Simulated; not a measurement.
# ScNb3: a trial structure relaxed, part 2 of 3

Aim: relax ScNb3 from this start, ReO3 type (Pm-3m, No. 221), and see where it ends.

DFT PBE, scalar-relativistic, plane waves, PAW.

### Step 4. The relaxation (candidate A)

input.yaml

```yaml
crystal:
  lattice:
    - [4.8572120587, 0.0, 0.0]
    - [0.0, 4.8572120587, 0.0]
    - [0.0, 0.0, 4.8572120587]
  atoms:
    - { symbol: Sc, position: [0.0, 0.0, 0.0] }
    - { symbol: Nb, position: [0.5, 0.0, 0.0] }
    - { symbol: Nb, position: [0.0, 0.5, 0.0] }
    - { symbol: Nb, position: [0.0, 0.0, 0.5] }
basis:
  ecutwfc: 420
kpoints:
  mp_grid: { grid: [10, 10, 10] }
hamiltonian:
  xc: pbe
scf:
  occupations: { method: gaussian, width: 0.1 }
output:
  forces: true
  stress: true
  eigenvalues: true
relax:
  adjacent_minimum: "off"
  f_tol: 0.01
  max_steps: 80
  cell: { stress_tol: 0.05 }
```

Started as:

```sh
> dft run input.yaml --threads 1 --pin off --max-ram 2560MiB --backend cpu --events-out ev --progress --plain --runs-dir out
```

Output, cut to the lines that bear on the results:

```text
Warning: RAYON_NUM_THREADS=1 ignored (pool sized by the plan → 1); use --threads N
[...]
Pseudopotentials: kind: paw
Pseudopotential: Sc, paw, valence charge 11, recommended cutoff 420 eV (normal), Sc.paw
Pseudopotential: Nb, paw, valence charge 13, recommended cutoff 420 eV (normal), Nb.paw
Functional definition: PBE
[...]
Crystal: 4 atoms, lattice volume = 114.594 Å³
[...]
  cell:  # Å, volume = 112.5831 Å³
    - [4.82863482269264, -8.024708101613482e-34, -1.925929944387236e-34]
    - [-8.024708101613482e-34, 4.82863482269264, 0.0]
    - [-1.925929944387236e-34, 0.0, 4.82863482269264]
  atoms:
    - { symbol: Sc, position: [-1.236355125489005e-46, 3.75649107630537e-48, -4.038227907028274e-48] }
    - { symbol: Nb, position: [0.5, -3.0148785929839967e-48, 6.104594597850575e-48] }
    - { symbol: Nb, position: [-2.1061385915526502e-48, 0.5, 1.5965087074297824e-48] }
    - { symbol: Nb, position: [7.451935288208051e-47, 6.761683937349667e-48, 0.5] }
```

Wall time 23 s (1 thread of Intel Xeon 6975P-C (Granite Rapids), shared host); peak memory 0.53 GiB.

Step by step:

| step | energy from step 1 (eV/cell) | largest force component (eV/Å) | pressure (GPa) | volume (Å³) |
| --- | --- | --- | --- | --- |
| 1 | 0.0000 | 0.0000 | -0.88 | 114.59 |
| 2 | -0.0057 | 0.0000 | -0.09 | 112.79 |
| 3 | -0.0058 | 0.0000 | 0.00 | 112.58 |
| 4 | -0.0056 | 0.0000 | 0.00 | 112.58 |

Step 1 is the start. Step 4 repeats the geometry before it on a plane-wave basis chosen anew for that cell, so its energy need not be comparable with the rows above.

|  | before | after | change |
| --- | --- | --- | --- |
| a (Å) | 4.857 | 4.829 | -0.6 % |
| b (Å) | 4.857 | 4.829 | -0.6 % |
| c (Å) | 4.857 | 4.829 | -0.6 % |
| volume (Å³/atom) | 28.65 | 28.15 | -1.8 % |
| shortest distance (Å) | 2.429 | 2.414 | -0.6 % |
| space group (0.01 Å) | Pm-3m | Pm-3m | same |

Forces and stress were held to the start's 48 operations: a distortion of lower symmetry was not tested.

### Step 5. Stability test: the unmoved cell on a coarse mesh (candidate A)

input.yaml

```yaml
crystal:
  lattice:
    - [0.0, 4.8286348227, 0.0]
    - [0.0, 0.0, 4.8286348227]
    - [9.6572696454, 0.0, 0.0]
  atoms:
    - { symbol: Sc, position: [0.0, 1.0, 0.5] }
    - { symbol: Sc, position: [0.0, 0.0, 1.0] }
    - { symbol: Nb, position: [1.0, 0.0, 0.25] }
    - { symbol: Nb, position: [1.0, 0.0, 0.75] }
    - { symbol: Nb, position: [0.5, 0.0, 0.5] }
    - { symbol: Nb, position: [0.5, 0.0, 1.0] }
    - { symbol: Nb, position: [0.0, 0.5, 0.0] }
    - { symbol: Nb, position: [0.0, 0.5, 0.5] }
basis:
  ecutwfc: 420
kpoints:
  mp_grid: { grid: [6, 6, 4] }
hamiltonian:
  xc: pbe
scf:
  occupations: { method: gaussian, width: 0.1 }
output:
  forces: true
  stress: true
  eigenvalues: true
```

Started as:

```sh
> dft run input.yaml --threads 1 --pin off --max-ram 2560MiB --backend cpu --events-out ev --progress --plain --runs-dir out
```

Output, cut to the lines that bear on the results:

```text
[...]
SCF converged after 8 iterations
Free energy (F): -31564.010657 eV
[...]
E sigma→0 (E₀):  -31563.955819 eV
Entropy (-TS):   -0.109677 eV (-13.710 meV/atom)
Fermi energy:    9.177980 eV
[...]
--- Forces (eV/Å), atoms counted from 1 ---
  atom   1  Sc     0.00000000     0.00000000    -0.00000000
  atom   2  Sc     0.00000000     0.00000000    -0.00000000
  atom   3  Nb     0.00000000     0.00000000     0.00000000
[...]
  atom   5  Nb     0.00000000    -0.00000000    -0.00000000
  atom   6  Nb    -0.00000000    -0.00000000     0.00000000
  atom   7  Nb    -0.00000000     0.00000000     0.00000000
  atom   8  Nb    -0.00000000     0.00000000     0.00000000
[...]
--- Stress (GPa, compression-positive) ---
       -0.147614       0.000000       0.000000
        0.000000      -0.409000      -0.000000
        0.000000      -0.000000      -0.409000
  P = ⅓ Tr σ = -0.3219 GPa (-3.219 kbar)
--- Band table (eV; the first three rows and the last of 30) ---
[...]
```

It took 11 s on 1 thread of Intel Xeon 6975P-C (Granite Rapids), shared host; peak memory 0.68 GiB.

The cell is 2 times the relaxed one, so that distortions of longer period can show.

(Continued in part 3 of 3.)
